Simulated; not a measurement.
# HfH: a trial structure relaxed

The task: take a trial cell of HfH to zero force and stress.

Computed with an electronic-structure code (DFT PBE, scalar-relativistic, plane waves, PAW, unless a step's input says otherwise).

### Step 1. Starting point

The structure is cubic, space group Pm-3m (No. 221). Conventional cell: a = 2.977 Å, b = 2.977 Å, c = 2.977 Å, α = 90.00°, β = 90.00°, γ = 90.00°. Hf (site symmetry m-3m) has 8 H at 2.58 Å as nearest neighbours. H (site symmetry m-3m) has 8 Hf at 2.58 Å as nearest neighbours.

As a file:

```cif
data_structure
_symmetry_space_group_name_H-M 'P 1'
_symmetry_Int_Tables_number 1
_cell_length_a 2.9769
_cell_length_b 2.9769
_cell_length_c 2.9769
_cell_angle_alpha 90.000
_cell_angle_beta 90.000
_cell_angle_gamma 90.000
_cell_volume 26.38
loop_
_atom_site_label
_atom_site_type_symbol
_atom_site_fract_x
_atom_site_fract_y
_atom_site_fract_z
_atom_site_occupancy
Hf1 Hf 0.00000 0.00000 0.00000 1
H1 H 0.50000 0.50000 0.50000 1
```

Recipe of the guess: random cell by space group and Wyckoff sites (Pm-3m, No. 221). Lengths come from tabulated atomic sizes and are only a guess.

### Step 2. A first look at the guess

input.yaml reads:

```yaml
crystal:
  lattice:
    - [2.97690705, 0.0, 0.0]
    - [0.0, 2.97690705, 0.0]
    - [0.0, 0.0, 2.97690705]
  atoms:
    - { symbol: Hf, position: [0.0, 0.0, 0.0] }
    - { symbol: H, position: [0.5, 0.5, 0.5] }
basis:
  ecutwfc: 420
kpoints:
  mp_grid: { grid: [6, 6, 6] }
hamiltonian:
  xc: pbe
scf:
  occupations: { method: gaussian, width: 0.1 }
  lower_state_search: "off"
output:
  forces: true
  stress: true
  eigenvalues: true
```

Run with:

```sh
> dft run input.yaml --threads 1 --pin off --max-ram 2560MiB --backend cpu --events-out ev --progress --plain --runs-dir out
```

Log, shortened:

```text
Warning: RAYON_NUM_THREADS=1 ignored (pool sized by the plan → 1); use --threads N
[...]
Pseudopotentials: kind: paw
Pseudopotential: Hf, paw, valence charge 26, recommended cutoff 420 eV (normal), Hf.paw
Pseudopotential: H, paw, valence charge 1, recommended cutoff 420 eV (normal), H.paw
Functional definition: PBE
[...]
Crystal: 2 atoms, lattice volume = 26.381 Å³
Basis set: ecut = 420 eV, 485 PW (Γ), exchange–correlation on 40×40×40 points (8 copies of the dense FFT grid, shifted against one another)
Bands: 18, of which v1, the nominal top of the filled ones, is band 14 counted from 1 (13 counted from 0)
Symmetry: 48 space group operations
Space group: Pm-3m (ITA 221), of the structure as read, at distance tolerance 3.0e-5 Å
k-points: 20 of 216
[...]
SCF iter   1: F=—  HF=-15736.436989 eV  |F-HF|=—  |Δ(HF+E_count)|=         —  Δρ=4.98e-3  dr2=6.18e-3  ethr=1.77e-3  ⟨swp⟩=4.4  Hψ=1496  notcnv=0
[...]
SCF iter   6: F=-15736.435743 eV  HF=-15736.435743 eV  |F-HF|=2.45e-8  |Δ(HF+E_count)|=   1.12e-7  Δρ=8.61e-6  dr2=1.08e-8  ethr=1.25e-10  ⟨swp⟩=4.2  Hψ=1680  notcnv=0
[...]
SCF converged after 6 iterations
Free energy (F): -15736.435743 eV
[...]
E sigma→0 (E₀):  -15736.431948 eV
Entropy (-TS):   -0.007589 eV (-3.794 meV/atom)
Fermi energy:    17.259164 eV
[...]
--- Forces (eV/Å), atoms counted from 1 ---
  atom   1  Hf    -0.00000000     0.00000000    -0.00000000
  atom   2  H      0.00000000     0.00000000    -0.00000000
[...]
--- Stress (GPa, compression-positive) ---
       -5.710041       0.000000       0.000000
        0.000000      -5.710041       0.000000
        0.000000       0.000000      -5.710041
  P = ⅓ Tr σ = -5.7100 GPa (-57.100 kbar)
--- Band table (eV; the first three rows and the last of 20) ---
  k-point 0: bands = ["-44.6391", "-12.9726", "-12.9726", "-12.9726", "5.4098", "5.4098", "5.4098", "5.4222", "5.4666", "5.4666", "5.4666", "8.1962", "15.6812", "15.6812", "23.0538", "23.0538", "23.0538", "23.2961"]
[...]
```

It took 0.81 s on 1 thread of Arm Neoverse V1, shared host; peak memory 0.26 GiB.

Read-out: pressure -5.7 GPa, largest force 0.00 eV/Å, gap on this mesh none (metal). A cheap, loose relaxation comes first.

### Step 3. Rough relaxation on the coarse mesh

Changes to input.yaml since step 2:

```diff
@@ -21 +21,6 @@
   eigenvalues: true
+relax:
+  adjacent_minimum: "off"
+  f_tol: 0.04
+  max_steps: 70
+  cell: { stress_tol: 0.4 }
```

Run with:

```sh
> dft run input.yaml --threads 1 --pin off --max-ram 2560MiB --backend cpu --events-out ev --progress --plain --runs-dir out
```

Log:

```text
Warning: RAYON_NUM_THREADS=1 ignored (pool sized by the plan → 1); use --threads N
Engine: dft, aarch64-unknown-linux-gnu
Pseudopotentials: kind: paw
Pseudopotential: Hf, paw, valence charge 26, recommended cutoff 420 eV (normal), Hf.paw
Pseudopotential: H, paw, valence charge 1, recommended cutoff 420 eV (normal), H.paw
Functional definition: PBE
  parameter kappa = 0.804
  parameter beta = 0.06672455060314922
  exchange = pbe_x(kappa = kappa, mu = beta*pi^2/3)
  correlation = pbe_c(beta = beta)
Crystal: 2 atoms, lattice volume = 26.381 Å³
Basis set: ecut = 420 eV, 485 PW (Γ), exchange–correlation on 40×40×40 points (8 copies of the dense FFT grid, shifted against one another)
Bands: 18, of which v1, the nominal top of the filled ones, is band 14 counted from 1 (13 counted from 0)
Symmetry: 48 space group operations
Space group: Pm-3m (ITA 221), of the structure as read, at distance tolerance 3.0e-5 Å
k-points: 20 of 216
Non-local potential: Hf, projectors of the file, l = 0: 3, l = 1: 2, l = 2: 2, l = 3: 3
Non-local potential: H, projectors of the file, l = 0: 2, l = 1: 1
PAW form: soft (Blöchl's): semilocal exchange-correlation on the pseudo side does not see the compensation charge
PAW one-centre angular grid: Hf, 590 points (default); XC on 64 Gauss nodes
PAW one-centre angular grid: H, 110 points (default); XC on 64 Gauss nodes
Initial density: superposition of atomic densities (neutral atoms: chi_scale 0, normalization atom), corrected by the library's trained network
Initial wavefunctions: pseudopotential atomic-orbital guess
Functional: x = pbe(κ = 0.804, μ = 0.2195149727645171), c = pbe(β = 0.06672455060314922)
SCF iter   1: F=—  HF=-15736.436989 eV  |F-HF|=—  |Δ(HF+E_count)|=         —  Δρ=4.98e-3  dr2=6.18e-3  ethr=1.77e-3  ⟨swp⟩=4.4  Hψ=1496  notcnv=0
preconditioner: auto → none  [insulator: Δε(μ)=0.326 eV  Ē_g=18.176 eV  σ=0.100 eV  W_gap=0.65  n_scr=6 (ndim 8)  ℏωp=36.1 eV  f_vac=0.000  D(μ)=1.50/eV (n_scr^D=18)  ε∞_Penn≈5.0]
SCF iter   2: F=—  HF=-15736.435636 eV  |F-HF|=—  |Δ(HF+E_count)|=   1.35e-3  Δρ=1.98e-3  dr2=3.93e-4  ethr=2.29e-5  ⟨swp⟩=1.9  Hψ=575  notcnv=0
SCF iter   3: F=—  HF=-15736.435723 eV  |F-HF|=—  |Δ(HF+E_count)|=   8.71e-5  Δρ=9.43e-4  dr2=9.55e-5  ethr=1.46e-6  ⟨swp⟩=2.0  Hψ=610  notcnv=0  defer=1
SCF iter   4: F=—  HF=-15736.435739 eV  |F-HF|=—  |Δ(HF+E_count)|=   1.57e-5  Δρ=3.10e-4  dr2=9.79e-6  ethr=3.54e-7  ⟨swp⟩=2.0  Hψ=614  notcnv=0  defer=1
iter 5 did not close the SCF: its close was put off for the readings that it lacked (scf_convergence_deferred on its scf_iter line)
SCF iter   5: F=-15736.435742 eV  HF=-15736.435742 eV  |F-HF|=2.21e-8  |Δ(HF+E_count)|=   3.75e-6  Δρ=2.00e-5  dr2=3.36e-8  ethr=3.63e-8  ⟨swp⟩=2.0  Hψ=549  notcnv=0  defer=1
SCF iter   6: F=-15736.435743 eV  HF=-15736.435743 eV  |F-HF|=2.45e-8  |Δ(HF+E_count)|=   1.12e-7  Δρ=8.61e-6  dr2=1.08e-8  ethr=1.25e-10  ⟨swp⟩=4.2  Hψ=1680  notcnv=0
SCF 1 converged in 6 iterations: F = -15736.435743 eV  dr2 = 1.08e-8
relax step   1: F+E_penalty+E_count = -15736.43574256 eV  Δ(F+E_penalty+E_count) = +0.000e0 eV  max|allowed force component| = 3.369e-31 eV/Å  Δτ_max = 0.0000 Å  P = -5.710 GPa  Ω = 26.381 Å³  (6 SCF iters, dr2 threshold 1.00e-7 eV, accepted)
Crystal: 2 atoms, lattice volume = 22.733 Å³
Basis set: ecut = 420 eV, 461 PW (Γ), exchange–correlation on 40×40×40 points (8 copies of the dense FFT grid, shifted against one another)
Initial density: handed on by an earlier stage of this run
Initial wavefunctions: those handed on with the density
iter 1 solved again at ethr=3.18e-5 eV; its pass at ethr=3.10e-3 eV (dr2=8.58e-3 eV) is discarded
SCF iter   1: F=—  HF=-15736.393680 eV  |F-HF|=—  |Δ(HF+E_count)|=         —  Δρ=8.90e-3  dr2=9.19e-3  ethr=3.18e-5  ⟨swp⟩=2.0  Hψ=2135  notcnv=0
preconditioner: auto → none  [insulator: Δε(μ)=0.233 eV  Ē_g=18.429 eV  σ=0.100 eV  W_gap=0.65  n_scr=6 (ndim 8)  ℏωp=38.9 eV  f_vac=0.000  D(μ)=1.53/eV (n_scr^D=18)  ε∞_Penn≈5.5]
SCF iter   2: F=—  HF=-15736.391041 eV  |F-HF|=—  |Δ(HF+E_count)|=   2.64e-3  Δρ=2.91e-3  dr2=1.13e-3  ethr=3.18e-5  ⟨swp⟩=2.0  Hψ=634  notcnv=0
SCF iter   3: F=—  HF=-15736.390900 eV  |F-HF|=—  |Δ(HF+E_count)|=   1.41e-4  Δρ=1.57e-3  dr2=2.55e-4  ethr=4.19e-6  ⟨swp⟩=2.0  Hψ=569  notcnv=0
SCF iter   4: F=—  HF=-15736.390976 eV  |F-HF|=—  |Δ(HF+E_count)|=   7.67e-5  Δρ=4.38e-4  dr2=1.79e-5  ethr=9.43e-7  ⟨swp⟩=2.0  Hψ=619  notcnv=0
SCF iter   5: F=—  HF=-15736.391020 eV  |F-HF|=—  |Δ(HF+E_count)|=   4.37e-5  Δρ=3.42e-5  dr2=2.79e-7  ethr=6.63e-8  ⟨swp⟩=1.3  Hψ=364  notcnv=0
SCF iter   6: F=-15736.391020 eV  HF=-15736.391020 eV  |F-HF|=7.79e-9  |Δ(HF+E_count)|=   4.79e-8  Δρ=8.44e-6  dr2=5.39e-9  ethr=7.41e-10  ⟨swp⟩=5.8  Hψ=1674  notcnv=0
SCF 2 converged in 6 iterations: F = -15736.391020 eV  dr2 = 5.39e-9
relax step   2: F+E_penalty+E_count = -15736.39102020 eV  Δ(F+E_penalty+E_count) = +4.472e-2 eV  max|allowed force component| = 2.876e-32 eV/Å  Δτ_max = 0.0000 Å  P = +11.922 GPa  Ω = 22.733 Å³  energy of the carried Pulay correction = +2.267e-3 eV  (6 SCF iters, dr2 threshold 2.00e-7 eV, rejected (line search))
Crystal: 2 atoms, lattice volume = 25.078 Å³
iter 1 solved again at ethr=1.74e-5 eV; its pass at ethr=3.10e-3 eV (dr2=4.71e-3 eV) is discarded
SCF iter   1: F=—  HF=-15736.465152 eV  |F-HF|=—  |Δ(HF+E_count)|=         —  Δρ=6.01e-3  dr2=5.00e-3  ethr=1.74e-5  ⟨swp⟩=1.7  Hψ=2026  notcnv=0
preconditioner: auto → none  [insulator: Δε(μ)=0.312 eV  Ē_g=18.380 eV  σ=0.100 eV  W_gap=0.65  n_scr=6 (ndim 8)  ℏωp=37.1 eV  f_vac=0.000  D(μ)=1.51/eV (n_scr^D=18)  ε∞_Penn≈5.1]
SCF iter   2: F=—  HF=-15736.463788 eV  |F-HF|=—  |Δ(HF+E_count)|=   1.36e-3  Δρ=1.96e-3  dr2=6.02e-4  ethr=1.74e-5  ⟨swp⟩=2.0  Hψ=632  notcnv=0
SCF iter   3: F=—  HF=-15736.463738 eV  |F-HF|=—  |Δ(HF+E_count)|=   5.00e-5  Δρ=1.07e-3  dr2=1.38e-4  ethr=2.23e-6  ⟨swp⟩=2.0  Hψ=558  notcnv=0
SCF iter   4: F=—  HF=-15736.463779 eV  |F-HF|=—  |Δ(HF+E_count)|=   4.05e-5  Δρ=3.06e-4  dr2=1.01e-5  ethr=5.10e-7  ⟨swp⟩=2.0  Hψ=631  notcnv=0
SCF iter   5: F=—  HF=-15736.463821 eV  |F-HF|=—  |Δ(HF+E_count)|=   4.17e-5  Δρ=3.08e-5  dr2=2.43e-7  ethr=3.73e-8  ⟨swp⟩=1.2  Hψ=376  notcnv=0
SCF iter   6: F=—  HF=-15736.463806 eV  |F-HF|=—  |Δ(HF+E_count)|=   1.42e-5  Δρ=6.11e-6  dr2=3.07e-9  ethr=9.00e-10  ⟨swp⟩=2.0  Hψ=624  notcnv=0
SCF iter   7: F=-15736.463806 eV  HF=-15736.463806 eV  |F-HF|=5.46e-12  |Δ(HF+E_count)|=  4.18e-10  Δρ=3.36e-7  dr2=7.57e-12  ethr=4.74e-12  ⟨swp⟩=5.0  Hψ=1374  notcnv=0
SCF 3 converged in 7 iterations: F = -15736.463806 eV  dr2 = 7.57e-12
relax step   3: F+E_penalty+E_count = -15736.46380632 eV  Δ(F+E_penalty+E_count) = -2.806e-2 eV  max|allowed force component| = 6.368e-32 eV/Å  Δτ_max = 0.0000 Å  P = -0.794 GPa  Ω = 25.078 Å³  energy of the carried Pulay correction = +7.726e-4 eV  (7 SCF iters, accepted)
Crystal: 2 atoms, lattice volume = 24.880 Å³
iter 1 solved again at ethr=4.66e-8 eV; its pass at ethr=3.10e-3 eV (dr2=1.26e-5 eV) is discarded
SCF iter   1: F=—  HF=-15736.464359 eV  |F-HF|=—  |Δ(HF+E_count)|=         —  Δρ=4.64e-4  dr2=2.83e-5  ethr=4.66e-8  ⟨swp⟩=2.6  Hψ=1963  notcnv=0
eigensolver tolerance schedule calibrated: the retry pair's looser diagonalisation under-reported the residual by θ = 0.56 (0.12/decade); ethr = c·dr2/N_el runs at the constant in force after the calibration composes with the one it found (an armed cap, an earlier calibration), c = 7.5e-2
preconditioner: auto → none  [insulator: Δε(μ)=0.301 eV  Ē_g=18.285 eV  σ=0.100 eV  W_gap=0.65  n_scr=6 (ndim 8)  ℏωp=37.2 eV  f_vac=0.000  D(μ)=1.51/eV (n_scr^D=18)  ε∞_Penn≈5.1]
SCF iter   2: F=—  HF=-15736.464380 eV  |F-HF|=—  |Δ(HF+E_count)|=   2.13e-5  Δρ=1.52e-4  dr2=3.56e-6  ethr=4.66e-8  ⟨swp⟩=2.0  Hψ=633  notcnv=0
SCF iter   3: F=—  HF=-15736.464380 eV  |F-HF|=—  |Δ(HF+E_count)|=   4.24e-7  Δρ=8.38e-5  dr2=8.30e-7  ethr=9.92e-9  ⟨swp⟩=2.0  Hψ=553  notcnv=0
SCF iter   4: F=-15736.464380 eV  HF=-15736.464380 eV  |F-HF|=2.32e-8  |Δ(HF+E_count)|=   2.51e-7  Δρ=2.16e-5  dr2=4.84e-8  ethr=5.57e-10  ⟨swp⟩=8.0  Hψ=1728  notcnv=0
SCF 4 converged in 4 iterations: F = -15736.464380 eV  dr2 = 4.84e-8
relax step   4: F+E_penalty+E_count = -15736.46437979 eV  Δ(F+E_penalty+E_count) = -5.735e-4 eV  max|allowed force component| = 2.876e-32 eV/Å  Δτ_max = 0.0000 Å  P = +0.071 GPa  Ω = 24.880 Å³  energy of the carried Pulay correction = +8.938e-4 eV  (4 SCF iters, dr2 threshold 2.00e-7 eV, accepted)
Initial wavefunctions: pseudopotential atomic-orbital guess (no wavefunctions were taken with the density)
iter 1 solved again at ethr=2.05e-9 eV; its pass at ethr=3.10e-3 eV (dr2=5.53e-7 eV) is discarded
SCF iter   1: F=—  HF=-15736.463597 eV  |F-HF|=—  |Δ(HF+E_count)|=         —  Δρ=1.15e-4  dr2=3.97e-7  ethr=2.05e-9  ⟨swp⟩=4.2  Hψ=2857  notcnv=0
preconditioner: auto → none  [insulator: Δε(μ)=0.301 eV  Ē_g=18.294 eV  σ=0.100 eV  W_gap=0.65  n_scr=6 (ndim 8)  ℏωp=37.2 eV  f_vac=0.000  D(μ)=1.51/eV (n_scr^D=18)  ε∞_Penn≈5.1]
SCF iter   2: F=—  HF=-15736.463627 eV  |F-HF|=—  |Δ(HF+E_count)|=   2.99e-5  Δρ=6.18e-5  dr2=2.32e-7  ethr=1.47e-9  ⟨swp⟩=2.7  Hψ=674  notcnv=0
SCF iter   3: F=—  HF=-15736.463627 eV  |F-HF|=—  |Δ(HF+E_count)|=   1.88e-7  Δρ=3.77e-5  dr2=3.87e-8  ethr=8.60e-10  ⟨swp⟩=2.0  Hψ=633  notcnv=0
SCF iter   4: F=—  HF=-15736.463627 eV  |F-HF|=—  |Δ(HF+E_count)|=   2.28e-7  Δρ=8.26e-6  dr2=2.33e-9  ethr=1.43e-10  ⟨swp⟩=2.4  Hψ=566  notcnv=0
SCF iter   5: F=-15736.463627 eV  HF=-15736.463627 eV  |F-HF|=1.16e-10  |Δ(HF+E_count)|=   1.24e-8  Δρ=9.16e-7  dr2=4.33e-11  ethr=4.74e-12  ⟨swp⟩=4.8  Hψ=1365  notcnv=0
SCF 5 converged in 5 iterations: F = -15736.463627 eV  dr2 = 4.33e-11
relax step   5: F+E_penalty+E_count = -15736.46362714 eV  Δ(F+E_penalty+E_count) = +7.526e-4 eV  max|allowed force component| = 1.120e-31 eV/Å  Δτ_max = 0.0000 Å  P = +0.045 GPa  Ω = 24.880 Å³  stress off target by 4.53e-2 GPa  SCF on the basis re-selected at this cell (its energy is not comparable with the rows above)  (5 SCF iters)
basis re-selected at this cell: Δ(F+E_penalty+E_count) = +7.526e-4 eV, ΔP = -0.026 GPa vs the last step (what re-selecting the basis moved, of the pressure what is left beyond the Pulay correction that the steps carried, after the strain that the cell walked since its last selection, with what the two solves' SCF thresholds leave and, on support functions, any second-order correction that the steps lacked; it is no measure of the basis error at this ecutwfc). This SCF's stress stands 4.53e-2 GPa from its target on what of the cell is left free (relax.cell.stress_tol is 4.00e-1 GPa) and its largest allowed force component is 1.12e-31 eV/Å (relax.f_tol is 4.00e-2 eV/Å): within both
SCF converged after 5 iterations
Free energy (F): -15736.463627 eV
Harris-Foulkes:  -15736.463627 eV  (|F-HF|=1.16e-10)
Internal energy: -15736.456058 eV  (E = F + TS)
E sigma→0 (E₀):  -15736.459843 eV
Entropy (-TS):   -0.007569 eV (-3.784 meV/atom)
Fermi energy:    18.413285 eV
--- Per-component energies (eV) ---
  E_band       = 12.086937
  E_kinetic    = 440.136818
  E_local      = -5383.421595  (includes V_loc(G=0)·N_el)
  E_nonlocal   = -1242.972621
  E_hartree    = 2528.400161
  E_xc         = -309.796860
  E_vxc        = -278.860185  (∫ρ·V_xc dr)
  E_paw        = -6928.627103  (= ΣΔE_a)
  E_vpaw       = 1420.405424  (= ΣTr[D̂ρ^β])
  E_aug_tail   = -0.000951  (compensation charges beyond the density's cutoff)
  E_ewald      = -4840.173907
  E_smearing   = -0.007569  (= −TS)
  E_closure    = 0.000000  (closes the sum)
  Σ components = -15736.463627   (vs F -15736.463627, Δ=0.00e0)
--- Forces (eV/Å), atoms counted from 1 ---
  atom   1  Hf    -0.00000000     0.00000000     0.00000000
  atom   2  H     -0.00000000     0.00000000    -0.00000000
  max |Σ_I F_I| component: 2.36e-31 eV/Å
--- Stress (GPa, compression-positive) ---
        0.045266       0.000000      -0.000000
        0.000000       0.045266       0.000000
       -0.000000       0.000000       0.045266
  P = ⅓ Tr σ = 0.0453 GPa (0.453 kbar)
--- Band table (eV; the first three rows and the last of 20) ---
  k-point 0: bands = ["-43.3515", "-11.6371", "-11.6371", "-11.6371", "6.7151", "6.7151", "6.7151", "6.7352", "6.7778", "6.7778", "6.7778", "9.0445", "16.7030", "16.7030", "24.6001", "24.6001", "24.6001", "24.9879"]
  k-point 1: bands = ["-43.3368", "-11.8850", "-11.6159", "-11.6159", "6.7079", "6.7223", "6.7223", "6.7319", "6.7514", "6.7844", "6.7844", "9.6841", "16.9204", "17.1443", "23.2319", "23.2319", "23.4971", "24.6986"]
  k-point 2: bands = ["-43.3071", "-12.3543", "-11.5731", "-11.5731", "6.6937", "6.7048", "6.7255", "6.7334", "6.7334", "6.8021", "6.8021", "11.3422", "16.3860", "17.4046", "21.5380", "21.5380", "24.1355", "24.9036"]
  k-point 19: bands = ["-43.1783", "-12.3177", "-12.3177", "-12.3177", "6.6569", "6.7383", "6.7383", "6.7383", "6.7711", "6.7711", "6.7711", "15.8998", "16.3247", "16.3247", "16.3247", "27.1868", "27.1868", "27.6408"]
--- Relaxed structure (4 steps of the walk, 3 accepted, 1 SCFs on fresh bases) ---
  F+E_penalty+E_count = -15736.46362714 eV   max|allowed force component| = 1.120e-31 eV/Å   (the final SCF, on the basis selected at the relaxed cell)
  cell:  # Å, volume = 24.8797 Å³
    - [2.9193206792720803, -1.2037062152420224e-34, 0.0]
    - [8.024708101613482e-36, 2.9193206792720803, -3.209883240645393e-35]
    - [1.2839532962581572e-34, -3.209883240645393e-35, 2.9193206792720803]
  atoms:
    - { symbol: Hf, position: [1.7238389231457583e-48, 2.106914239400371e-49, -7.661506325092259e-50] }
    - { symbol: H, position: [0.5, 0.5, 0.5] }
```

Wall time 4 s (1 thread of Arm Neoverse V1, shared host); peak memory 0.28 GiB.

Step by step:

| step | E - E(step 1) (eV/cell) | largest force component (eV/Å) | pressure (GPa) | volume (Å³) |
| --- | --- | --- | --- | --- |
| 1 | 0.0000 | 0.0000 | -5.71 | 26.38 |
| 2 | 0.0447 | 0.0000 | 11.92 | 22.73 |
| 3 | -0.0281 | 0.0000 | -0.79 | 25.08 |
| 4 | -0.0286 | 0.0000 | 0.07 | 24.88 |
| 5 | -0.0279 | 0.0000 | 0.05 | 24.88 |

Step 1 is the start. Step 5 repeats the geometry before it on a plane-wave basis chosen anew for that cell, so its energy need not be comparable with the rows above. Step 2 was tried and not accepted.

|  | before | after | change |
| --- | --- | --- | --- |
| a (Å) | 2.977 | 2.919 | -1.9 % |
| b (Å) | 2.977 | 2.919 | -1.9 % |
| c (Å) | 2.977 | 2.919 | -1.9 % |
| volume (Å³/atom) | 13.19 | 12.44 | -5.7 % |
| shortest distance (Å) | 2.578 | 2.528 | -1.9 % |
| space group (0.01 Å) | Pm-3m | Pm-3m | same |

The run keeps the 48 symmetry operations of the start, so it could not have lowered the symmetry.

[end of part 1 of 2]
